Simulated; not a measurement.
**CH7BO2Si: molecular dynamics**

Aim: follow the molecule's vibrations and see whether its bonds hold. The start is relaxed first. Runs: 400 steps of 1 fs under a Langevin thermostat at 300 K; 400 steps of 0.5 fs under a Nosé-Hoover thermostat at 500 K. SMILES of the start: CO[SiH2]BO.

Method: RHF/STO-3G.

## 1. The structure to begin with

Bond lengths: C1–O2 1.402 Å, O2–Si3 1.713 Å, Si3–B4 1.912 Å, B4–O5 1.471 Å, C1–H6 1.173 Å, C1–H7 1.071 Å, C1–H8 1.102 Å, Si3–H9 1.513 Å, Si3–H10 1.497 Å, B4–H11 1.186 Å, O5–H12 0.978 Å. Angles (14 of 17 angles, heavy atoms first): C1–O2–Si3 106.2°, O2–Si3–B4 113.4°, Si3–B4–O5 120.8°, O2–C1–H6 104.5°, O2–C1–H7 113.6°, O2–C1–H8 109.2°, O2–Si3–H9 107.8°, O2–Si3–H10 110.6°, B4–Si3–H9 108.1°, B4–Si3–H10 110.8°, Si3–B4–H11 119.3°, O5–B4–H11 118.8°, B4–O5–H12 106.6°, H6–C1–H7 108.2°.

Structure file:

```xyz
12

C    -1.1861   -0.0655    1.3787
O    -0.2574    0.9147    0.9998
Si    1.0503    0.0795    0.2736
B     0.7771   -0.2916   -1.5820
O     0.4155    0.7832   -2.5196
H    -2.0933    0.5411    1.8078
H    -0.8289   -0.7203    2.1475
H    -1.5807   -0.5600    0.4758
H     2.2828    0.9470    0.4037
H     1.3569   -1.1773    1.0277
H     0.6907   -1.4186   -1.9424
H    -0.5499    0.9126   -2.4365
```

## 2. Relaxing the start

File input.yaml:

```yaml
crystal:
  periodic: [false, false, false]
  atoms:
    - { symbol: C, position_ang: [-1.1861, -0.0655, 1.3787] }
    - { symbol: O, position_ang: [-0.2574, 0.9147, 0.9998] }
    - { symbol: Si, position_ang: [1.0503, 0.0795, 0.2736] }
    - { symbol: B, position_ang: [0.7771, -0.2916, -1.582] }
    - { symbol: O, position_ang: [0.4155, 0.7832, -2.5196] }
    - { symbol: H, position_ang: [-2.0933, 0.5411, 1.8078] }
    - { symbol: H, position_ang: [-0.8289, -0.7203, 2.1475] }
    - { symbol: H, position_ang: [-1.5807, -0.56, 0.4758] }
    - { symbol: H, position_ang: [2.2828, 0.947, 0.4037] }
    - { symbol: H, position_ang: [1.3569, -1.1773, 1.0277] }
    - { symbol: H, position_ang: [0.6907, -1.4186, -1.9424] }
    - { symbol: H, position_ang: [-0.5499, 0.9126, -2.4365] }
basis:
  gaussian: { orbitals: STO-3G }
hamiltonian:
  xc: hf
relax:
  f_tol: 0.02
  max_steps: 40
output:
  orbitals: {}
```

On the command line:

```console
dft run input.yaml --threads 1 --pin off --max-ram 2048MiB --backend cpu --events-out ev --progress --plain --runs-dir out
```

Log, shortened:

```text
Warning: RAYON_NUM_THREADS=1 ignored (pool sized by the plan → 1); use --threads N
[...]
Functional definition: HF
[...]
525 factors; integrals over basis functions are off by at most 1.9e-5 eV
[...]
mean field -13582.11235123 eV, -499.1334226214 hartree, gradient 1.0e-5 eV, S^2 0.000000; 0 other end points of the search recorded, 0 dependent functions left out
[...]
reference -13582.11235123 eV, -499.1334226214 hartree; 24, 24 occupied and 12, 12 virtual orbitals, 525 factors
relax step   1: F+E_penalty+E_count = -13582.11235123 eV  Δ(F+E_penalty+E_count) = +0.000e0 eV  max|allowed force component| = 4.634e0 eV/Å  Δτ_max = 0.0000 Å  (27 SCF iters, accepted)
[...]
relax step   3: F+E_penalty+E_count = -13582.93359618 eV  Δ(F+E_penalty+E_count) = -2.343e-1 eV  max|allowed force component| = 2.025e0 eV/Å  Δτ_max = 0.1987 Å  (32 SCF iters, accepted)
[...]
relax step   5: F+E_penalty+E_count = -13583.62407700 eV  Δ(F+E_penalty+E_count) = -4.849e-1 eV  max|allowed force component| = 2.110e0 eV/Å  Δτ_max = 0.2000 Å  (32 SCF iters, accepted)
[...]
relax step   7: F+E_penalty+E_count = -13583.92773794 eV  Δ(F+E_penalty+E_count) = -1.535e-2 eV  max|allowed force component| = 5.211e-1 eV/Å  Δτ_max = 0.0764 Å  (24 SCF iters, accepted)
[...]
relax step   9: F+E_penalty+E_count = -13583.94190293 eV  Δ(F+E_penalty+E_count) = -8.208e-3 eV  max|allowed force component| = 1.280e-1 eV/Å  Δτ_max = 0.1392 Å  (32 SCF iters, accepted)
[...]
relax step  10: F+E_penalty+E_count = -13583.94575130 eV  Δ(F+E_penalty+E_count) = -3.848e-3 eV  max|allowed force component| = 8.134e-2 eV/Å  Δτ_max = 0.0890 Å  (25 SCF iters, accepted)
[...]
525 factors; integrals over basis functions are off by at most 2.8e-5 eV
```

## 3. More of the same log: start relaxed

Output, continued, shortened:

```text
mean field -13583.94313287 eV, -499.2007026058 hartree, gradient 6.4e-6 eV, S^2 0.000000; 0 other end points of the search recorded, 0 dependent functions left out
[...]
reference -13583.94313287 eV, -499.2007026058 hartree; 24, 24 occupied and 12, 12 virtual orbitals, 525 factors
relax step  11: F+E_penalty+E_count = -13583.94313287 eV  Δ(F+E_penalty+E_count) = +2.618e-3 eV  max|allowed force component| = 2.469e-1 eV/Å  Δτ_max = 0.1817 Å  (31 SCF iters, rejected (line search))
[...]
relax step  16: F+E_penalty+E_count = -13583.94828731 eV  Δ(F+E_penalty+E_count) = -1.010e-4 eV  max|allowed force component| = 1.082e-2 eV/Å  Δτ_max = 0.0086 Å  (27 SCF iters, accepted)
[...]
relax step  17: F+E_penalty+E_count = -13583.94839235 eV  Δ(F+E_penalty+E_count) = -1.050e-4 eV  max|allowed force component| = 1.367e-2 eV/Å  Δτ_max = 0.0244 Å  (26 SCF iters, accepted)
[...]
Atom 2 at     1.160784     0.004001     0.266748 Å, force     0.003693     0.000763    -0.003362 eV/Å
Atom 3 at     0.794340    -0.343317    -1.646806 Å, force     0.003621     0.005959     0.002912 eV/Å
Atom 4 at    -0.166052     0.254089    -2.358460 Å, force    -0.006326     0.006639     0.006373 eV/Å
Atom 5 at    -2.019254     0.737906     1.730436 Å, force    -0.001317    -0.002104     0.000912 eV/Å
Atom 6 at    -1.042747    -0.703853     2.018233 Å, force     0.001644     0.002140    -0.002998 eV/Å
Atom 7 at    -1.705224    -0.392233     0.413469 Å, force     0.001919     0.000603     0.000841 eV/Å
Atom 8 at     2.310520     0.830756     0.424142 Å, force     0.000354    -0.002061    -0.001083 eV/Å
Atom 9 at     1.367908    -1.204123     0.995926 Å, force    -0.002012     0.001584     0.001096 eV/Å
Atom 10 at     1.442257    -1.104953    -2.244116 Å, force    -0.006008     0.002468     0.000127 eV/Å
Atom 11 at    -0.695294     0.898181    -1.835070 Å, force     0.009522    -0.013673    -0.007741 eV/Å
Dipole moment:    -0.117610    -0.056594     0.043695 e Å
```

Wall time 19 s (1 thread of an Arm CPU, shared host); peak memory 0.13 GiB.

Step by step:

```
step  energy from step 1 (eV)  largest force component (eV/Å)
   1                   0.0000                          4.6342
   2                  -0.5870                          2.3076
   3                  -0.8212                          2.0253
   4                  -1.0268                          3.2698
   5                  -1.5117                          2.1101
   6                  -1.8000                          0.5736
   7                  -1.8154                          0.5211
   8                  -1.8213                          0.3949
   9                  -1.8296                          0.1280
  10                  -1.8334                          0.0813
 11x                  -1.8308                          0.2469
  12                  -1.8342                          0.1296
 13x                  -1.8273                          0.2685
  14                  -1.8358                          0.0282
 15x                  -1.8358                          0.0261
  16                  -1.8359                          0.0108
  17                  -1.8360                          0.0137
```

Step 1 is the start. 3 steps were tried and not accepted (marked x).

After: Bond lengths: C1–O2 1.424 Å, O2–Si3 1.702 Å, Si3–B4 1.979 Å, B4–O5 1.336 Å, C1–H6 1.093 Å, C1–H7 1.096 Å, C1–H8 1.098 Å, Si3–H9 1.425 Å, Si3–H10 1.426 Å, B4–H11 1.165 Å, O5–H12 0.984 Å. Angles (14 of 17 angles, heavy atoms first): C1–O2–Si3 114.1°, O2–Si3–B4 110.8°, Si3–B4–O5 124.7°, O2–C1–H6 108.6°, O2–C1–H7 113.0°, O2–C1–H8 113.3°, O2–Si3–H9 105.1°, O2–Si3–H10 109.3°, B4–Si3–H9 111.0°, B4–Si3–H10 111.9°, Si3–B4–H11 120.5°, O5–B4–H11 114.8°, B4–O5–H12 113.3°, H6–C1–H7 107.4°.

## 4. Run 1

400 steps of 1 fs under a Langevin thermostat at 300 K, from the relaxed start.

File input.yaml:

```yaml
crystal:
  periodic: [false, false, false]
  atoms:
    - { symbol: C, position_ang: [-1.256133, 0.089197, 1.291728] }
    - { symbol: O, position_ang: [-0.114106, 0.879148, 0.977871] }
    - { symbol: Si, position_ang: [1.160784, 0.004001, 0.266748] }
    - { symbol: B, position_ang: [0.79434, -0.343317, -1.646806] }
    - { symbol: O, position_ang: [-0.166052, 0.254089, -2.35846] }
    - { symbol: H, position_ang: [-2.019254, 0.737906, 1.730436] }
    - { symbol: H, position_ang: [-1.042747, -0.703853, 2.018233] }
    - { symbol: H, position_ang: [-1.705224, -0.392233, 0.413469] }
    - { symbol: H, position_ang: [2.31052, 0.830756, 0.424142] }
    - { symbol: H, position_ang: [1.367908, -1.204123, 0.995926] }
    - { symbol: H, position_ang: [1.442257, -1.104953, -2.244116] }
    - { symbol: H, position_ang: [-0.695294, 0.898181, -1.83507] }
basis:
  gaussian: { orbitals: STO-3G }
hamiltonian:
  xc: hf
md:
  timestep: 1.0
  n_steps: 400
  ensemble: nvt_langevin
  temperature: 300.0
  initial_velocities: maxwell_boltzmann
  seed: 421531
  friction: 1.0
```

On the command line:

```console
dft run input.yaml --threads 1 --pin off --max-ram 2048MiB --backend cpu --events-out ev --progress --plain --runs-dir out
```

Log, shortened:

```text
Warning: RAYON_NUM_THREADS=1 ignored (pool sized by the plan → 1); use --threads N
[...]
Functional definition: HF
[...]
523 factors; integrals over basis functions are off by at most 1.2e-5 eV
[...]
mean field -13583.94840102 eV, -499.2008962066 hartree, gradient 5.4e-5 eV, S^2 0.000000; 0 other end points of the search recorded, 0 dependent functions left out
[...]
reference -13583.94840102 eV, -499.2008962066 hartree; 24, 24 occupied and 12, 12 virtual orbitals, 523 factors
md step     0: t =     0.00 fs  T =   275.0 K  F+E_penalty+E_count = -13583.94840102 eV  E_kin = 0.426558 eV  (28 SCF iters)
[...]
md step    25: t =    25.00 fs  T =   370.9 K  F+E_penalty+E_count = -13583.61150355 eV  E_kin = 0.575245 eV  (25 SCF iters)
[...]
md step    50: t =    50.00 fs  T =   322.4 K  F+E_penalty+E_count = -13583.65702940 eV  E_kin = 0.500048 eV  (25 SCF iters)
[...]
md step    75: t =    75.00 fs  T =   336.2 K  F+E_penalty+E_count = -13583.53289837 eV  E_kin = 0.521487 eV  (27 SCF iters)
[...]
md step   100: t =   100.00 fs  T =   173.7 K  F+E_penalty+E_count = -13583.43774019 eV  E_kin = 0.269474 eV  (26 SCF iters)
md step   101: t =   101.00 fs  T =   336.4 K  F+E_penalty+E_count = -13583.46351234 eV  E_kin = 0.521782 eV  (26 SCF iters)
```

## 5. The log goes on: dynamics from the start

The log, continued, shortened:

```text
md step   102: t =   102.00 fs  T =   241.9 K  F+E_penalty+E_count = -13583.47594279 eV  E_kin = 0.375227 eV  (25 SCF iters)
[...]
md step   134: t =   134.00 fs  T =   397.6 K  F+E_penalty+E_count = -13583.64430953 eV  E_kin = 0.616730 eV  (26 SCF iters)
[...]
md step   166: t =   166.00 fs  T =   225.4 K  F+E_penalty+E_count = -13583.68717579 eV  E_kin = 0.349587 eV  (26 SCF iters)
[...]
md step   198: t =   198.00 fs  T =   268.2 K  F+E_penalty+E_count = -13583.58412860 eV  E_kin = 0.415954 eV  (25 SCF iters)
[...]
md step   230: t =   230.00 fs  T =   176.6 K  F+E_penalty+E_count = -13583.58372344 eV  E_kin = 0.273856 eV  (27 SCF iters)
md step   231: t =   231.00 fs  T =   276.2 K  F+E_penalty+E_count = -13583.63549412 eV  E_kin = 0.428348 eV  (26 SCF iters)
md step   232: t =   232.00 fs  T =   303.2 K  F+E_penalty+E_count = -13583.66211409 eV  E_kin = 0.470361 eV  (26 SCF iters)
```

## 6. The log goes on: dynamics from the start

The log, continued, shortened:

```text
md step   233: t =   233.00 fs  T =   201.7 K  F+E_penalty+E_count = -13583.65963355 eV  E_kin = 0.312889 eV  (26 SCF iters)
[...]
md step   258: t =   258.00 fs  T =   388.1 K  F+E_penalty+E_count = -13583.56117137 eV  E_kin = 0.602041 eV  (26 SCF iters)
[...]
md step   283: t =   283.00 fs  T =   371.5 K  F+E_penalty+E_count = -13583.63245096 eV  E_kin = 0.576260 eV  (25 SCF iters)
[...]
md step   308: t =   308.00 fs  T =   278.3 K  F+E_penalty+E_count = -13583.69623141 eV  E_kin = 0.431600 eV  (26 SCF iters)
[...]
md step   399: t =   399.00 fs  T =   281.6 K  F+E_penalty+E_count = -13583.51617947 eV  E_kin = 0.436726 eV  (25 SCF iters)
[...]
md step   400: t =   400.00 fs  T =   375.7 K  F+E_penalty+E_count = -13583.56217132 eV  E_kin = 0.582823 eV  (48 SCF iters)
Total energy: -13583.56217132 eV, -499.1867025269 hartree
[...]
Atom 2 at     1.145444     0.042031     0.240180 Å, force    -1.807166    -0.003198    -1.806080 eV/Å
Atom 3 at     0.815483    -0.145902    -1.763558 Å, force     1.834440    -0.197542     1.760528 eV/Å
Atom 4 at    -0.275194     0.344408    -2.313531 Å, force     0.048588    -0.447445    -1.370602 eV/Å
Atom 5 at    -2.084971     0.746632     1.525344 Å, force    -0.591593    -0.102805    -0.117260 eV/Å
Atom 6 at    -0.916748    -0.518999     2.052991 Å, force    -0.790991     0.576216    -0.359895 eV/Å
Atom 7 at    -1.513173    -0.609352     0.379710 Å, force    -0.303434     1.520441     1.302043 eV/Å
Atom 8 at     2.326014     0.668380     0.538560 Å, force     1.397817     1.227999     0.267286 eV/Å
Atom 9 at     1.238934    -1.175225     0.919246 Å, force    -0.272426    -0.841814     0.411889 eV/Å
Atom 10 at     1.654500    -0.600303    -2.443297 Å, force    -0.453940     0.072383    -0.112629 eV/Å
Atom 11 at    -0.878698     0.665571    -1.637181 Å, force    -1.103718     0.784188     0.783990 eV/Å
Dipole moment:    -0.136285    -0.160238     0.098652 e Å
```

Run time: 4.1 min. Hardware: 1 thread of an Arm CPU, shared host; peak memory 0.2 GiB.

## 7. The trajectory

The trajectory, every 21 steps (energies from step 0):

```
time (fs)  T (K)  potential energy change (meV/atom)
      0.0    275                                 0.0
     21.0    270                                11.6
     42.0    333                                26.3
     63.0    310                                23.8
     84.0    313                                34.2
    105.0    296                                44.6
    126.0    359                                30.6
    147.0    244                                23.8
    168.0    192                                30.5
    189.0    356                                34.7
    210.0    259                                33.0
    231.0    276                                26.1
    252.0    299                                39.2
    273.0    371                                32.6
    294.0    346                                16.2
    315.0    261                                23.8
    336.0    251                                25.6
    357.0    220                                28.6
    378.0    258                                40.5
    399.0    282                                36.0
    400.0    376                                32.2
```

time (fs), T (K) and a bar:
```
      0.0        275 #############
     17.0        365 #####################
     35.0        264 ###########
     52.0        311 ################
     70.0        175 ###
     87.0        366 #####################
    104.0        394 ########################
    122.0        332 ##################
    139.0        260 ###########
    157.0        340 ###################
    174.0        453 ##############################
    191.0        435 ############################
    209.0        167 ##
    226.0        195 #####
    243.0        148 
    261.0        257 ###########
    278.0        364 #####################
    296.0        368 ######################
    313.0        246 ##########
    330.0        356 ####################
    348.0        300 ###############
    365.0        233 ########
    383.0        227 ########
    400.0        376 ######################
```

## 8. Frames from the trajectory

Positions (Å) and forces (eV/Å):

```xyz
12
time_fs=50.0 T=322 dE=0.2914
C    -1.272    0.042    1.269   -0.043    1.502    2.000
O    -0.142    0.890    1.038    0.910   -1.098   -0.773
Si    1.170    0.022    0.310    0.003    0.613   -1.375
B     0.831   -0.314   -1.650    0.684   -0.495   -0.583
O    -0.182    0.183   -2.351   -0.655    0.647    0.426
H    -1.906    0.626    1.982    0.240   -0.998   -0.657
H    -1.007   -0.910    1.735   -0.094   -0.080    0.155
H    -1.871   -0.179    0.404   -0.334   -0.077   -0.938
H     2.317    0.899    0.355   -0.457   -0.420    0.404
H     1.420   -1.227    0.955   -0.017    0.264    0.314
H     1.498   -0.918   -2.419    0.343   -0.102    1.179
H    -0.740    0.752   -1.780   -0.580    0.243   -0.153
12
time_fs=100.0 T=174 dE=0.5107
C    -1.252    0.108    1.331   -0.396    3.167    1.465
O    -0.111    0.897    0.947    0.095   -0.768   -0.605
Si    1.184    0.014    0.244   -0.475   -1.179    0.030
B     0.861   -0.324   -1.703   -0.269   -1.307    1.687
O    -0.162    0.207   -2.345   -0.925    0.202   -1.475
H    -1.803    0.835    2.015    0.093   -1.555   -1.337
H    -1.032   -0.738    1.936    0.750   -1.209    0.851
H    -1.914   -0.271    0.552    0.040    0.514   -0.551
H     2.407    0.683    0.467    0.160    0.498    0.228
H     1.262   -1.245    0.971    0.005    0.635   -0.494
H     1.412   -1.276   -2.195   -0.360    1.474   -0.083
H    -0.802    0.847   -1.933    1.282   -0.472    0.284
12
time_fs=150.0 T=170 dE=0.3858
C    -1.219    0.116    1.297   -0.488   -1.539   -0.241
O    -0.111    0.917    0.884   -1.383   -0.028    1.051
Si    1.145    0.020    0.266    0.630   -0.634   -1.168
B     0.817   -0.286   -1.627   -1.858    0.770   -0.571
O    -0.195    0.239   -2.349    0.425   -0.039    0.523
H    -1.889    0.699    1.919   -0.469    0.453   -0.312
H    -1.021   -0.779    1.892    1.199    0.346    0.673
H    -1.769   -0.403    0.486   -0.059    1.430   -0.248
H     2.324    0.750    0.453    0.644    0.398    0.328
H     1.237   -1.252    0.864    0.095   -0.309    0.600
H     1.359   -1.044   -2.243    1.490   -1.202   -0.699
H    -0.743    0.851   -1.814   -0.226    0.353    0.064
12
time_fs=200.0 T=261 dE=0.3016
C    -1.210    0.168    1.296   -0.298   -0.188   -2.301
O    -0.138    0.959    0.802   -0.709    0.336    0.873
Si    1.142    0.062    0.251    1.371   -0.735   -1.473
B     0.900   -0.220   -1.681    0.145   -0.560   -1.197
O    -0.189    0.254   -2.323    1.610   -1.228   -0.873
H    -1.944    0.873    1.660   -0.621   -0.156    0.723
H    -0.911   -0.573    2.025   -0.022   -0.048    0.898
H    -1.677   -0.415    0.463    0.102    0.480    0.754
H     2.302    0.775    0.579    0.608    0.463    0.107
H     1.290   -1.226    0.796   -0.295   -0.380    0.750
H     1.653   -0.898   -2.348   -0.908    1.030    0.777
H    -0.789    0.707   -1.726   -0.983    0.985    0.962
12
time_fs=250.0 T=257 dE=0.3784
C    -1.232    0.147    1.300    2.165   -0.892    0.893
O    -0.132    0.948    0.789   -1.518    0.389    0.721
Si    1.195    0.074    0.220    0.266   -2.356    0.113
B     0.867   -0.251   -1.732    0.258    0.964   -0.067
O    -0.235    0.247   -2.336    0.553   -0.132    0.561
H    -1.995    0.782    1.798    0.373   -0.259   -0.884
H    -0.834   -0.547    2.115   -0.960    0.847   -1.354
H    -1.658   -0.487    0.487   -0.227    0.540    0.848
H     2.430    0.731    0.646   -0.937   -0.376   -0.424
H     1.098   -1.286    0.819    0.483    1.550   -0.343
H     1.629   -0.834   -2.412   -0.482    0.004    0.208
H    -0.753    0.812   -1.708    0.028   -0.280   -0.271
12
time_fs=300.0 T=335 dE=0.3271
C    -1.190    0.201    1.284   -1.478    0.477    0.157
O    -0.159    1.000    0.755    1.294   -0.008   -0.208
Si    1.171    0.045    0.240    1.969    1.385    1.108
B     0.891   -0.180   -1.703   -2.060    0.259    0.174
O    -0.265    0.283   -2.256    2.106   -0.871   -0.471
H    -1.973    0.899    1.661    0.695   -0.862    0.410
H    -0.860   -0.538    2.037   -0.377    0.650    0.069
H    -1.693   -0.361    0.500   -0.169   -0.522   -0.306
H     2.430    0.763    0.655   -1.784   -0.779   -0.819
H     1.188   -1.149    1.031   -0.113   -0.048   -0.431
H     1.545   -0.829   -2.377    0.554   -0.277   -0.551
H    -0.762    0.846   -1.646   -0.637    0.596    0.868
12
time_fs=350.0 T=274 dE=0.3080
C    -1.214    0.177    1.259   -1.014   -1.845    2.313
O    -0.146    1.002    0.842    0.969   -0.755   -0.634
Si    1.165    0.026    0.264    0.237    0.561   -1.119
B     0.846   -0.183   -1.734   -0.943    0.315    1.252
O    -0.282    0.300   -2.252   -0.515    0.217    0.023
H    -2.044    0.812    1.603    0.200   -0.036   -0.130
H    -0.948   -0.500    2.158   -0.386    1.405   -1.783
H    -1.657   -0.518    0.506    0.635    0.658    0.135
H     2.409    0.682    0.549   -0.393    0.118   -0.020
H     1.186   -1.188    0.993   -0.096   -0.309    0.048
H     1.450   -0.701   -2.553    1.148   -0.460   -0.056
H    -0.886    0.710   -1.591    0.157    0.131   -0.028
12
time_fs=400.0 T=376 dE=0.3862
C    -1.248    0.135    1.208    0.951   -2.591   -0.289
O    -0.180    0.981    0.830    1.092    0.002   -0.470
Si    1.145    0.042    0.240   -1.807   -0.003   -1.806
B     0.816   -0.146   -1.764    1.834   -0.198    1.760
O    -0.275    0.344   -2.313    0.049   -0.447   -1.371
H    -2.085    0.747    1.525   -0.592   -0.103   -0.117
H    -0.917   -0.519    2.053   -0.791    0.576   -0.360
H    -1.513   -0.609    0.380   -0.303    1.520    1.302
H     2.326    0.668    0.539    1.398    1.228    0.267
H     1.239   -1.175    0.919   -0.272   -0.842    0.412
H     1.655   -0.600   -2.443   -0.454    0.072   -0.113
H    -0.879    0.666   -1.637   -1.104    0.784    0.784
```

Reading of run 1. Against a set 300 K the second half averages 287 K with a spread of 71 K. A friction of 1 per fs wipes out velocities within 1 fs: the temperature is held, but the motion is overdamped and says nothing of rates. The bonds all hold.

(Continued in part 2 of 2.)
